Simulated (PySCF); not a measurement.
# RbCd (quartet): changing the method, part 2 of 3

PySCF 2.14.0; each run moves one setting of the base script, with the edits that it forces. The steps go on from the part before.

**4. NEVPT2 (ROHF)**

Run 2 changes step after the SCF: mp2 → nevpt2; SCF type: UHF → ROHF; active space: none → 7 electrons in 6 orbitals.

Input file input.py:

```python
from pyscf import gto, scf, mcscf, mrpt

mol = gto.M(
    atom='Rb 0 0 0; Cd 0 0 3.287',
    basis='crenbl',
    ecp={'Rb': 'crenbl', 'Cd': 'crenbl'},
    charge=0,
    spin=3,
    verbose=4,
)
mf = scf.ROHF(mol)
mf.kernel()
mc = mcscf.CASSCF(mf, 6, 7)
mc.kernel()
mc.analyze()
mrpt.NEVPT(mc).kernel()
mf.dip_moment()
print('orbital energies (hartree):', mf.mo_energy[..., max(0, mol.nelec[1]-3):mol.nelec[0]+3].round(4))
```

Started as:

```
$ python input.py
```

Standard output:

```text
[lines on the frontier levels of each cycle are left out]
PySCF version 2.14.0

[INPUT] verbose = 4
[INPUT] num. atoms = 2
[INPUT] num. electrons = 29
[INPUT] charge = 0
[INPUT] spin (= nelec alpha-beta = 2S) = 3
[INPUT] symmetry False subgroup None
[INPUT] Mole.unit = angstrom
[INPUT] Symbol           X                Y                Z      unit          X                Y                Z       unit  Magmom
[INPUT]  1 Rb     0.000000000000   0.000000000000   0.000000000000 AA    0.000000000000   0.000000000000   0.000000000000 Bohr   0.0
[INPUT]  2 Cd     0.000000000000   0.000000000000   3.287000000000 AA    0.000000000000   0.000000000000   6.211529771445 Bohr   0.0

nuclear repulsion = 28.9783687148159
number of shells = 24
number of NR pGTOs = 60
number of NR cGTOs = 60
basis = crenbl
ecp = {'Rb': 'crenbl', 'Cd': 'crenbl'}

******** <class 'pyscf.scf.rohf.ROHF'> ********
method = ROHF
initial guess = minao
damping factor = 0
level_shift factor = 0
DIIS = <class 'pyscf.scf.diis.CDIIS'>
diis_start_cycle = 1
diis_space = 8
diis_damp = 0
SCF conv_tol = 1e-09
SCF conv_tol_grad = None
SCF max_cycles = 50
direct_scf = True
direct_scf_tol = 1e-13
num. doubly occ = 13  num. singly occ = 3
Set gradient conv threshold to 3.16228e-05
init E= -150.020797494201

cycle= 1 E= -189.02114102932  delta_E=  -39  |g|= 2.39  |ddm|= 13.3

cycle= 2 E= -189.155492222702  delta_E= -0.134  |g|= 1.69  |ddm|= 5.28
cycle= 3 E= -189.597585112426  delta_E= -0.442  |g|= 0.145  |ddm|=  4.7
cycle= 4 E= -189.605415058352  delta_E= -0.00783  |g|= 0.0236  |ddm|= 0.553
cycle= 5 E= -189.606760053429  delta_E= -0.00134  |g|= 0.0092  |ddm|= 0.276
cycle= 6 E= -189.607106161036  delta_E= -0.000346  |g|= 0.00642  |ddm|= 0.141
cycle= 7 E= -189.607326692985  delta_E= -0.000221  |g|= 0.00382  |ddm|= 0.101
cycle= 8 E= -189.607400246686  delta_E= -7.36e-05  |g|= 0.00232  |ddm|= 0.0505
cycle= 9 E= -189.60744211753  delta_E= -4.19e-05  |g|= 0.00131  |ddm|= 0.0494
cycle= 10 E= -189.607452265921  delta_E= -1.01e-05  |g|= 0.000247  |ddm|= 0.0277
cycle= 11 E= -189.60745257312  delta_E= -3.07e-07  |g|= 7.97e-05  |ddm|= 0.00434
cycle= 12 E= -189.607452600581  delta_E= -2.75e-08  |g|= 1.64e-05  |ddm|= 0.00131
cycle= 13 E= -189.607452601635  delta_E= -1.05e-09  |g|= 3.02e-06  |ddm|= 0.000379
cycle= 14 E= -189.607452601655  delta_E= -2.02e-11  |g|= 9.72e-07  |ddm|= 5.81e-05
Extra cycle  E= -189.607452601657  delta_E= -1.62e-12  |g|= 5.21e-07  |ddm|= 1.17e-05
converged SCF energy = -189.607452601657

******** <class 'pyscf.mcscf.mc1step.CASSCF'> ********
CAS (5e+2e, 6o), ncore = 11, nvir = 43
max_cycle_macro = 50
max_cycle_micro = 4
conv_tol = 1e-07
conv_tol_grad = None
orbital rotation max_stepsize = 0.02
orbital rotation threshold for CI restart = 0.01
augmented hessian ah_max_cycle = 30
augmented hessian ah_conv_tol = 1e-12
augmented hessian ah_linear dependence = 1e-14
augmented hessian ah_level shift = 1e-08
augmented hessian ah_start_tol = 2.5
augmented hessian ah_start_cycle = 3
augmented hessian ah_grad_trust_region = 3
kf_trust_region = 3
kf_interval = 4
ci_response_space = 4
ci_grad_trust_region = 3
with_dep4 0
natorb = False
canonicalization = True
sorting_mo_energy = False
ao2mo_level = 2
internal_rotation = False
******** <class 'pyscf.fci.direct_spin1.FCISolver'> ********
max. cycles = 50
conv_tol = 1e-08
davidson only = False
linear dependence = 1e-12
level shift = 0.001
max iter space = 12
nroots = 1
pspace_size = 400
spin = None
CASCI E = -189.607459771610  S^2 = 3.7500000
Set conv_tol_grad to 0.000316228
macro iter   1 (  6 JK    1 micro), CASSCF E = -189.607460087813  dE = -3.16202801e-07  S^2 = 3.7500000
               |grad[o]|=3.81e-05  |grad[c]|=0.00387  |ddm|=0.000182  |maxRot[o]|=0.0784
macro iter   2 (  6 JK    1 micro), CASSCF E = -189.607460819862  dE = -7.32048790e-07  S^2 = 3.7500000
               |grad[o]|=3.29e-05  |grad[c]|=0.000797  |ddm|=1.1e-05  |maxRot[o]|=0.0798
macro iter   3 (  6 JK    1 micro), CASSCF E = -189.607464051161  dE = -3.23129868e-06  S^2 = 3.7500000
               |grad[o]|=3.37e-05  |grad[c]|=0.00283  |ddm|=0.000175  |maxRot[o]|=0.0787
macro iter   4 (  6 JK    1 micro), CASSCF E = -189.607473534391  dE = -9.48323051e-06  S^2 = 3.7500000
               |grad[o]|=4.66e-05  |grad[c]|=0.00546  |ddm|=0.000172  |maxRot[o]|=0.0793
macro iter   5 (  6 JK    1 micro), CASSCF E = -189.607490416369  dE = -1.68819784e-05  S^2 = 3.7500000
               |grad[o]|=8.53e-05  |grad[c]|=0.00525  |ddm|=0.000251  |maxRot[o]|=0.0643
macro iter   6 (  7 JK    2 micro), CASSCF E = -189.607512098785  dE = -2.16824159e-05  S^2 = 3.7500000
               |grad[o]|=0.000146  |grad[c]|=0.00456  |ddm|=0.000432  |maxRot[o]|=0.0699
macro iter   7 (  7 JK    2 micro), CASSCF E = -189.607553948486  dE = -4.18497007e-05  S^2 = 3.7500000
               |grad[o]|=0.000219  |grad[c]|=0.0053  |ddm|=0.00029  |maxRot[o]|=0.0699
macro iter   8 (  7 JK    2 micro), CASSCF E = -189.607624834617  dE = -7.08861307e-05  S^2 = 3.7500000
               |grad[o]|=0.000335  |grad[c]|=0.00587  |ddm|=0.000262  |maxRot[o]|=0.0695
macro iter   9 (  7 JK    2 micro), CASSCF E = -189.607729820564  dE = -1.04985947e-04  S^2 = 3.7500000
               |grad[o]|=0.000479  |grad[c]|=0.00655  |ddm|=0.000304  |maxRot[o]|=0.0699
macro iter  10 (  7 JK    2 micro), CASSCF E = -189.607863966980  dE = -1.34146416e-04  S^2 = 3.7500000
               |grad[o]|=0.000641  |grad[c]|=0.00691  |ddm|=0.000389  |maxRot[o]|=0.0699
[... 54 lines of further cycles left out ...]
macro iter  38 (  7 JK    2 micro), CASSCF E = -189.609335201709  dE = -4.37819003e-06  S^2 = 3.7500000
               |grad[o]|=0.000295  |grad[c]|=0.00449  |ddm|=0.000156  |maxRot[o]|=0.0474
macro iter  39 (  7 JK    2 micro), CASSCF E = -189.609338662208  dE = -3.46049947e-06  S^2 = 3.7500000
               |grad[o]|=0.00018  |grad[c]|=0.0121  |ddm|=0.00052  |maxRot[o]|=0.0699
macro iter  40 (  7 JK    2 micro), CASSCF E = -189.609340613980  dE = -1.95177137e-06  S^2 = 3.7500000
               |grad[o]|=0.000206  |grad[c]|=0.00599  |ddm|=0.000189  |maxRot[o]|=0.0464
macro iter  41 ( 12 JK    3 micro), CASSCF E = -189.609339190239  dE =  1.42374105e-06  S^2 = 3.7500000
               |grad[o]|=0.000238  |grad[c]|=0.00795  |ddm|=0.000335  |maxRot[o]|=0.059
macro iter  42 ( 17 JK    4 micro), CASSCF E = -189.609340233101  dE = -1.04286201e-06  S^2 = 3.7500000
               |grad[o]|=0.000366  |grad[c]|=0.0013  |ddm|=3.06e-05  |maxRot[o]|=0.021
macro iter  43 (  7 JK    2 micro), CASSCF E = -189.609341267751  dE = -1.03464987e-06  S^2 = 3.7500000
               |grad[o]|=0.000195  |grad[c]|=0.00184  |ddm|=0.000104  |maxRot[o]|=0.028
macro iter  44 (  5 JK    1 micro), CASSCF E = -189.609341787968  dE = -5.20217100e-07  S^2 = 3.7500000
               |grad[o]|=0.000171  |grad[c]|=0.00148  |ddm|=6.09e-05  |maxRot[o]|=0.0241
macro iter  45 (  7 JK    1 micro), CASSCF E = -189.609342091526  dE = -3.03558181e-07  S^2 = 3.7500000
               |grad[o]|=8.54e-05  |grad[c]|=0.00112  |ddm|=4.04e-05  |maxRot[o]|= 0.02
macro iter  46 (  5 JK    1 micro), CASSCF E = -189.609342223624  dE = -1.32097881e-07  S^2 = 3.7500000
               |grad[o]|=0.000119  |grad[c]|=0.000496  |ddm|=5.64e-05  |maxRot[o]|=0.0114
macro iter  47 (  5 JK    1 micro), CASSCF E = -189.609342262713  dE = -3.90891728e-08  S^2 = 3.7500000
               |grad[o]|=5.84e-05  |grad[c]|=0.000175  |ddm|=3.74e-05  |maxRot[o]|=0.00206
1-step CASSCF converged in  47 macro (333 JK  88 micro) steps
CASSCF canonicalization
Density matrix diagonal elements [1.99945557e+00 1.99907962e+00 9.99841081e-01 9.99985251e-01
 1.00005569e+00 1.58279470e-03]
CASSCF energy = -189.609342262713
CASCI E = -189.609342262713  E(CI) = -12.2503306543904  S^2 = 3.7500000
Natural occ [1.99945557e+00 1.99908842e+00 1.00005569e+00 1.00000032e+00
 9.99818095e-01 1.58190681e-03]
Natural orbital (expansion on meta-Lowdin AOs) in CAS space
               #1        #2        #3        #4        #5
0 Rb 4s         -0.00000  -0.00260  -0.00000  -0.00453   0.00072
0 Rb 5s         -0.00000   0.00338  -0.00085  -0.84282  -0.10023
0 Rb 6s         -0.00000  -0.00872   0.00011   0.10456  -0.00543
0 Rb 7s          0.00000  -0.00318   0.00008   0.07167  -0.00990
0 Rb 8s          0.00000   0.00431  -0.00012  -0.11963  -0.01397
0 Rb 4px        -0.00000  -0.00313   0.00001   0.00497  -0.00903
0 Rb 4py        -0.00000   0.00001   0.00442  -0.00006   0.00001
0 Rb 4pz        -0.00001  -0.00000   0.02276  -0.00001   0.00000
0 Rb 5px        -0.00000  -0.00776  -0.00001  -0.00895   0.02894
0 Rb 5py         0.00002  -0.00007   0.00489  -0.00004   0.00002
0 Rb 5pz        -0.00002  -0.00002  -0.02521   0.00002   0.00000
0 Rb 6px         0.00000   0.01763  -0.00002  -0.02297  -0.09561
0 Rb 6py        -0.00005   0.00029   0.05861  -0.00086   0.00012
0 Rb 6pz        -0.00016  -0.00006   0.30199  -0.00016   0.00000
0 Rb 7px         0.00000   0.00095   0.00004   0.03980  -0.00127
0 Rb 7py        -0.00003   0.00018   0.00240  -0.00005  -0.00002
0 Rb 7pz        -0.00011  -0.00004   0.01237  -0.00000   0.00000
0 Rb 8px         0.00000   0.01425  -0.00011  -0.10484   0.01343
0 Rb 8py         0.00006  -0.00033  -0.01403   0.00020   0.00000
0 Rb 8pz        -0.00019  -0.00006   0.07228  -0.00004   0.00001
1 Cd 4s         -0.00004  -0.15761   0.00000   0.00027  -0.02283
1 Cd 5s         -0.00000  -0.02190   0.00013   0.05300  -0.98305
1 Cd 6s          0.00000   0.00332   0.00012   0.10584  -0.03528
1 Cd 7s         -0.00001  -0.02420   0.00006   0.05368   0.02414
1 Cd 8s         -0.00001  -0.04457  -0.00002  -0.01117   0.07332
1 Cd 4px        -0.00000   0.00006   0.00001   0.00690  -0.00098
1 Cd 4py         0.00002  -0.00000  -0.01225   0.00012  -0.00004
1 Cd 4pz        -0.00008   0.00001   0.06310  -0.00004  -0.00000
1 Cd 5px        -0.00001   0.00065   0.00003   0.02933  -0.00698
[... 189 lines left out ...]
pop of  1 Cd 5px          0.16133
pop of  1 Cd 5py          1.69929
pop of  1 Cd 5pz          1.69878
pop of  1 Cd 6px          1.82084
pop of  1 Cd 6py          0.03545
pop of  1 Cd 6pz          0.85495
pop of  1 Cd 7px          0.25818
pop of  1 Cd 7py          0.00560
pop of  1 Cd 7pz          0.01258
pop of  1 Cd 8px          0.00362
pop of  1 Cd 8py          0.00465
pop of  1 Cd 8pz          0.00474
pop of  1 Cd 4dxy         0.37171
pop of  1 Cd 4dyz         0.37128
pop of  1 Cd 4dz^2        0.37088
pop of  1 Cd 4dxz         0.37185
pop of  1 Cd 4dx2-y2      1.97417
pop of  1 Cd 5dxy         1.56842
pop of  1 Cd 5dyz         1.56531
pop of  1 Cd 5dz^2        1.56861
pop of  1 Cd 5dxz         1.56804
pop of  1 Cd 5dx2-y2      0.00533
pop of  1 Cd 6dxy         0.03289
pop of  1 Cd 6dyz         0.03402
pop of  1 Cd 6dz^2        0.03294
pop of  1 Cd 6dxz         0.03241
pop of  1 Cd 6dx2-y2      0.00202
pop of  1 Cd 7dxy         0.02702
pop of  1 Cd 7dyz         0.03289
pop of  1 Cd 7dz^2        0.02700
pop of  1 Cd 7dxz         0.02690
pop of  1 Cd 7dx2-y2      0.01790
 ** Mulliken atomic charges  **
charge of    0Rb =      0.19421
charge of    1Cd =     -0.19421
Mulliken spin population analysis on meta-Lowdin AOs:
 ** Mulliken pop on meta-lowdin orthogonal AOs  **
 ** Mulliken pop  **
pop of  0 Rb 4s           0.00002
pop of  0 Rb 5s           0.72040
pop of  0 Rb 6s           0.01096
pop of  0 Rb 7s           0.00523
pop of  0 Rb 8s           0.01451
pop of  0 Rb 4px          0.00011
pop of  0 Rb 4py          0.00002
pop of  0 Rb 4pz          0.00052
pop of  0 Rb 5px          0.00092
pop of  0 Rb 5py          0.00002
pop of  0 Rb 5pz          0.00064
pop of  0 Rb 6px          0.00967
pop of  0 Rb 6py          0.00344
pop of  0 Rb 6pz          0.09118
pop of  0 Rb 7px          0.00159
pop of  0 Rb 7py          0.00001
pop of  0 Rb 7pz          0.00015
pop of  0 Rb 8px          0.01117
pop of  0 Rb 8py          0.00020
pop of  0 Rb 8pz          0.00522
pop of  1 Cd 4s           0.00052
pop of  1 Cd 5s           0.96887
pop of  1 Cd 6s           0.01245
pop of  1 Cd 7s           0.00347
pop of  1 Cd 8s           0.00550
pop of  1 Cd 4px          0.00005
pop of  1 Cd 4py          0.00016
pop of  1 Cd 4pz          0.00398
pop of  1 Cd 5px          0.00091
pop of  1 Cd 5py          0.00001
pop of  1 Cd 5pz          0.00020
pop of  1 Cd 6px          0.00027
pop of  1 Cd 6py          0.03219
pop of  1 Cd 6pz          0.85253
pop of  1 Cd 7px          0.23114
pop of  1 Cd 7py          0.00037
pop of  1 Cd 7pz          0.00821
pop of  1 Cd 8px          0.00041
pop of  1 Cd 8py          0.00001
pop of  1 Cd 8pz          0.00023
pop of  1 Cd 4dxy         0.00008
pop of  1 Cd 4dyz         0.00009
pop of  1 Cd 4dz^2        0.00000
pop of  1 Cd 4dxz         0.00005
pop of  1 Cd 4dx2-y2      0.00026
pop of  1 Cd 5dxy         0.00003
pop of  1 Cd 5dyz         0.00032
pop of  1 Cd 5dz^2        0.00000
pop of  1 Cd 5dxz         0.00058
pop of  1 Cd 5dx2-y2      0.00005
pop of  1 Cd 6dxy         0.00028
pop of  1 Cd 6dyz         0.00002
pop of  1 Cd 6dz^2        0.00001
pop of  1 Cd 6dxz         0.00036
pop of  1 Cd 6dx2-y2      0.00003
pop of  1 Cd 7dxy         0.00028
pop of  1 Cd 7dyz         0.00001
pop of  1 Cd 7dz^2        0.00001
pop of  1 Cd 7dxz         0.00012
pop of  1 Cd 7dx2-y2      0.00000
 ** Mulliken atomic charges  **
charge of    0Rb =      8.12404
charge of    1Cd =     17.87596
spop of 0 Rb 4s         0.00002
spop of 0 Rb 5s         0.72040
spop of 0 Rb 6s         0.01096
spop of 0 Rb 7s         0.00523
spop of 0 Rb 8s         0.01451
spop of 0 Rb 4px        0.00011
spop of 0 Rb 4py        0.00002
spop of 0 Rb 4pz        0.00052
spop of 0 Rb 5px        0.00092
spop of 0 Rb 5py        0.00002
spop of 0 Rb 5pz        0.00064
spop of 0 Rb 6px        0.00967
spop of 0 Rb 6py        0.00344
spop of 0 Rb 6pz        0.09118
spop of 0 Rb 7px        0.00159
spop of 0 Rb 7py        0.00001
spop of 0 Rb 7pz        0.00015
spop of 0 Rb 8px        0.01117
spop of 0 Rb 8py        0.00020
spop of 0 Rb 8pz        0.00522
spop of 1 Cd 4s         0.00052
spop of 1 Cd 5s         0.96887
spop of 1 Cd 6s         0.01245
spop of 1 Cd 7s         0.00347
spop of 1 Cd 8s         0.00550
spop of 1 Cd 4px        0.00005
spop of 1 Cd 4py        0.00016
spop of 1 Cd 4pz        0.00398
spop of 1 Cd 5px        0.00091
spop of 1 Cd 5py        0.00001
spop of 1 Cd 5pz        0.00020
spop of 1 Cd 6px        0.00027
spop of 1 Cd 6py        0.03219
spop of 1 Cd 6pz        0.85253
spop of 1 Cd 7px        0.23114
spop of 1 Cd 7py        0.00037
spop of 1 Cd 7pz        0.00821
spop of 1 Cd 8px        0.00041
spop of 1 Cd 8py        0.00001
spop of 1 Cd 8pz        0.00023
spop of 1 Cd 4dxy       0.00008
spop of 1 Cd 4dyz       0.00009
spop of 1 Cd 4dz^2      0.00000
spop of 1 Cd 4dxz       0.00005
spop of 1 Cd 4dx2-y2    0.00026
spop of 1 Cd 5dxy       0.00003
spop of 1 Cd 5dyz       0.00032
spop of 1 Cd 5dz^2      0.00000
spop of 1 Cd 5dxz       0.00058
spop of 1 Cd 5dx2-y2    0.00005
spop of 1 Cd 6dxy       0.00028
spop of 1 Cd 6dyz       0.00002
spop of 1 Cd 6dz^2      0.00001
spop of 1 Cd 6dxz       0.00036
spop of 1 Cd 6dx2-y2    0.00003
spop of 1 Cd 7dxy       0.00028
spop of 1 Cd 7dyz       0.00001
spop of 1 Cd 7dz^2      0.00001
spop of 1 Cd 7dxz       0.00012
spop of 1 Cd 7dx2-y2    0.00000
Mulliken atomic spins:
spin of  0Rb =      0.87596
spin of  1Cd =      2.12404

******** <class 'pyscf.mrpt.nevpt2.NEVPT'> ********
NEVPT2 (5e+2e, 6o), ncore = 11, nvir = 43
root = 0
Natural occ [1.99945557e+00 1.99908842e+00 1.00005569e+00 1.00000032e+00
 9.99818095e-01 1.58190681e-03]
Natural orbital (expansion on meta-Lowdin AOs) in CAS space
               #1        #2        #3        #4        #5
0 Rb 4s         -0.00000  -0.00260  -0.00000  -0.00453   0.00072
0 Rb 5s         -0.00000   0.00338  -0.00085  -0.84282  -0.10023
0 Rb 6s         -0.00000  -0.00872   0.00011   0.10456  -0.00543
0 Rb 7s          0.00000  -0.00318   0.00008   0.07167  -0.00990
0 Rb 8s          0.00000   0.00431  -0.00012  -0.11963  -0.01397
0 Rb 4px        -0.00000  -0.00313   0.00001   0.00497  -0.00903
0 Rb 4py        -0.00000   0.00001   0.00442  -0.00006   0.00001
0 Rb 4pz        -0.00001  -0.00000   0.02276  -0.00001   0.00000
0 Rb 5px        -0.00000  -0.00776  -0.00001  -0.00895   0.02894
0 Rb 5py         0.00002  -0.00007   0.00489  -0.00004   0.00002
0 Rb 5pz        -0.00002  -0.00002  -0.02521   0.00002   0.00000
0 Rb 6px         0.00000   0.01763  -0.00002  -0.02297  -0.09561
0 Rb 6py        -0.00005   0.00029   0.05861  -0.00086   0.00012
0 Rb 6pz        -0.00016  -0.00006   0.30199  -0.00016   0.00000
0 Rb 7px         0.00000   0.00095   0.00004   0.03980  -0.00127
0 Rb 7py        -0.00003   0.00018   0.00240  -0.00005  -0.00002
0 Rb 7pz        -0.00011  -0.00004   0.01237  -0.00000   0.00000
0 Rb 8px         0.00000   0.01425  -0.00011  -0.10484   0.01343
0 Rb 8py         0.00006  -0.00033  -0.01403   0.00020   0.00000
0 Rb 8pz        -0.00019  -0.00006   0.07228  -0.00004   0.00001
1 Cd 4s         -0.00004  -0.15761   0.00000   0.00027  -0.02283
1 Cd 5s         -0.00000  -0.02190   0.00013   0.05300  -0.98305
1 Cd 6s          0.00000   0.00332   0.00012   0.10584  -0.03528
1 Cd 7s         -0.00001  -0.02420   0.00006   0.05368   0.02414
1 Cd 8s         -0.00001  -0.04457  -0.00002  -0.01117   0.07332
1 Cd 4px        -0.00000   0.00006   0.00001   0.00690  -0.00098
1 Cd 4py         0.00002  -0.00000  -0.01225   0.00012  -0.00004
1 Cd 4pz        -0.00008   0.00001   0.06310  -0.00004  -0.00000
1 Cd 5px        -0.00001   0.00065   0.00003   0.02933  -0.00698
1 Cd 5py         0.00004   0.00006   0.00277  -0.00002   0.00001
1 Cd 5pz        -0.00016   0.00003  -0.01427   0.00001   0.00000
1 Cd 6px        -0.00003  -0.00079   0.00002   0.01647   0.00028
1 Cd 6py         0.00001  -0.00012  -0.17923   0.00191  -0.00055
1 Cd 6pz         0.00003   0.00002  -0.92341   0.00061   0.00003
1 Cd 7px         0.00000   0.00388   0.00050   0.47659  -0.06323
1 Cd 7py         0.00001  -0.00010   0.01758  -0.00026   0.00004
1 Cd 7pz         0.00004   0.00002   0.09058  -0.00005  -0.00000
1 Cd 8px         0.00000  -0.00574   0.00002   0.01755   0.01009
1 Cd 8py         0.00001  -0.00005   0.00292  -0.00007  -0.00000
1 Cd 8pz         0.00003   0.00001   0.01505  -0.00000   0.00000
1 Cd 4dxy        0.00508   0.00178   0.00892  -0.00001  -0.00001
1 Cd 4dyz       -0.00003  -0.19979  -0.00001  -0.00904  -0.00187
1 Cd 4dz^2       0.00155  -0.00910   0.00173  -0.00002   0.00004
1 Cd 4dxz       -0.16134   0.34771   0.00000  -0.00021  -0.00504
1 Cd 4dx2-y2    -0.92149  -0.32319   0.00001   0.00093   0.00908
1 Cd 5dxy       -0.01044  -0.00365  -0.00513   0.00000   0.00002
1 Cd 5dyz        0.00005   0.41016   0.00002   0.01655   0.00407
1 Cd 5dz^2       0.00319  -0.01873   0.00099  -0.00001   0.00011
1 Cd 5dxz        0.33126  -0.71431  -0.00000   0.00228   0.02134
1 Cd 5dx2-y2     0.04768   0.01661   0.00000   0.00118   0.00663
1 Cd 6dxy       -0.00151  -0.00053   0.01679  -0.00001   0.00001
1 Cd 6dyz       -0.00001  -0.05887   0.00000   0.00259   0.00298
1 Cd 6dz^2       0.00046  -0.00272  -0.00326   0.00005   0.00004
1 Cd 6dxz       -0.04736   0.10239  -0.00000  -0.00301  -0.01860
1 Cd 6dx2-y2     0.02926   0.01016  -0.00000  -0.00090  -0.00504
1 Cd 7dxy        0.00135   0.00048   0.01668  -0.00001   0.00000
1 Cd 7dyz        0.00001   0.05578  -0.00000  -0.00248   0.00208
1 Cd 7dz^2       0.00041  -0.00244   0.00324  -0.00006  -0.00001
1 Cd 7dxz       -0.04327   0.09350   0.00000   0.00215   0.01071
1 Cd 7dx2-y2     0.08774   0.03079  -0.00000  -0.00014  -0.00120
               #6
0 Rb 4s          0.00004
0 Rb 5s          0.00243
0 Rb 6s         -0.00006
0 Rb 7s          0.00044
0 Rb 8s          0.00017
0 Rb 4px         0.00011
0 Rb 4py         0.00217
0 Rb 4pz        -0.00042
0 Rb 5px        -0.00043
0 Rb 5py         0.00256
0 Rb 5pz         0.00050
0 Rb 6px        -0.00062
0 Rb 6py         0.06544
0 Rb 6pz        -0.01271
0 Rb 7px         0.00071
0 Rb 7py        -0.00888
0 Rb 7pz         0.00172
0 Rb 8px         0.00002
0 Rb 8py        -0.01831
0 Rb 8pz        -0.00356
1 Cd 4s          0.00002
1 Cd 5s         -0.00018
1 Cd 6s         -0.00016
1 Cd 7s          0.00015
1 Cd 8s         -0.00018
1 Cd 4px         0.00085
1 Cd 4py        -0.25873
1 Cd 4pz        -0.05021
1 Cd 5px         0.00335
1 Cd 5py         0.06638
1 Cd 5pz         0.01288
1 Cd 6px        -0.00091
1 Cd 6py        -0.66606
1 Cd 6pz         0.12928
1 Cd 7px         0.00607
1 Cd 7py        -0.65940
1 Cd 7pz         0.12797
1 Cd 8px         0.00899
1 Cd 8py         0.09486
1 Cd 8pz        -0.01841
1 Cd 4dxy       -0.00076
1 Cd 4dyz        0.00000
1 Cd 4dz^2       0.00388
1 Cd 4dxz       -0.00008
1 Cd 4dx2-y2     0.00000
1 Cd 5dxy        0.00137
1 Cd 5dyz        0.00006
1 Cd 5dz^2       0.00707
1 Cd 5dxz       -0.00002
1 Cd 5dx2-y2    -0.00004
1 Cd 6dxy        0.00010
1 Cd 6dyz       -0.00020
1 Cd 6dz^2       0.00054
1 Cd 6dxz        0.00035
1 Cd 6dx2-y2     0.00003
1 Cd 7dxy       -0.00001
1 Cd 7dyz       -0.00021
1 Cd 7dz^2       0.00004
1 Cd 7dxz       -0.00021
1 Cd 7dx2-y2     0.00006
<CAS-nat-orb|mo-hf>  12     11      -0.99992387
<CAS-nat-orb|mo-hf>  13     10      -0.90405050
<CAS-nat-orb|mo-hf>  14     16       0.99999682
<CAS-nat-orb|mo-hf>  15     15       0.95930576
<CAS-nat-orb|mo-hf>  16     14       0.95930630
<CAS-nat-orb|mo-hf>  17     21       0.44037814
<CAS-nat-orb|mo-hf>  17     28       0.70765881
<CAS-nat-orb|mo-hf>  17     40       0.51192256
Sr    (-1)',   E = -0.00306059702360
Si    (+1)',   E = -0.00039095675491
Sijrs (0)  ,   E = -0.11963933383421
Sijr  (+1) ,   E = -0.01808805049540
Srsi  (-1) ,   E = -0.06867025647118
Srs   (-2) ,   E = -0.01919522321328
Sij   (+2) ,   E = -0.00106855507552
Sir   (0)' ,   E = -0.01536705667545
Nevpt2 Energy = -0.245480029543560
Dipole moment(X, Y, Z, Debye):  0.00000,  0.00000, -5.63625
orbital energies (hartree): [-0.7517 -0.7501 -0.748  -0.1898 -0.0457 -0.0258  0.0128  0.0208  0.0279]
```

Run time: 39 s. Hardware: 1 thread, shared host.

This run: E(SCF) = -189.607453 Eh (+0.0476 eV from the base), 14 cycles, E(CAS) − E(SCF) = -0.00189 Eh, NEVPT2 = -0.24548 Eh, μ = 5.64 D (of the SCF density).

Natural occupations of the active orbitals: 2.00, 2.00, 1.00, 1.00, 1.00, 0.00. All lie within 0.1 of a whole number.

[end of part 2 of 3]
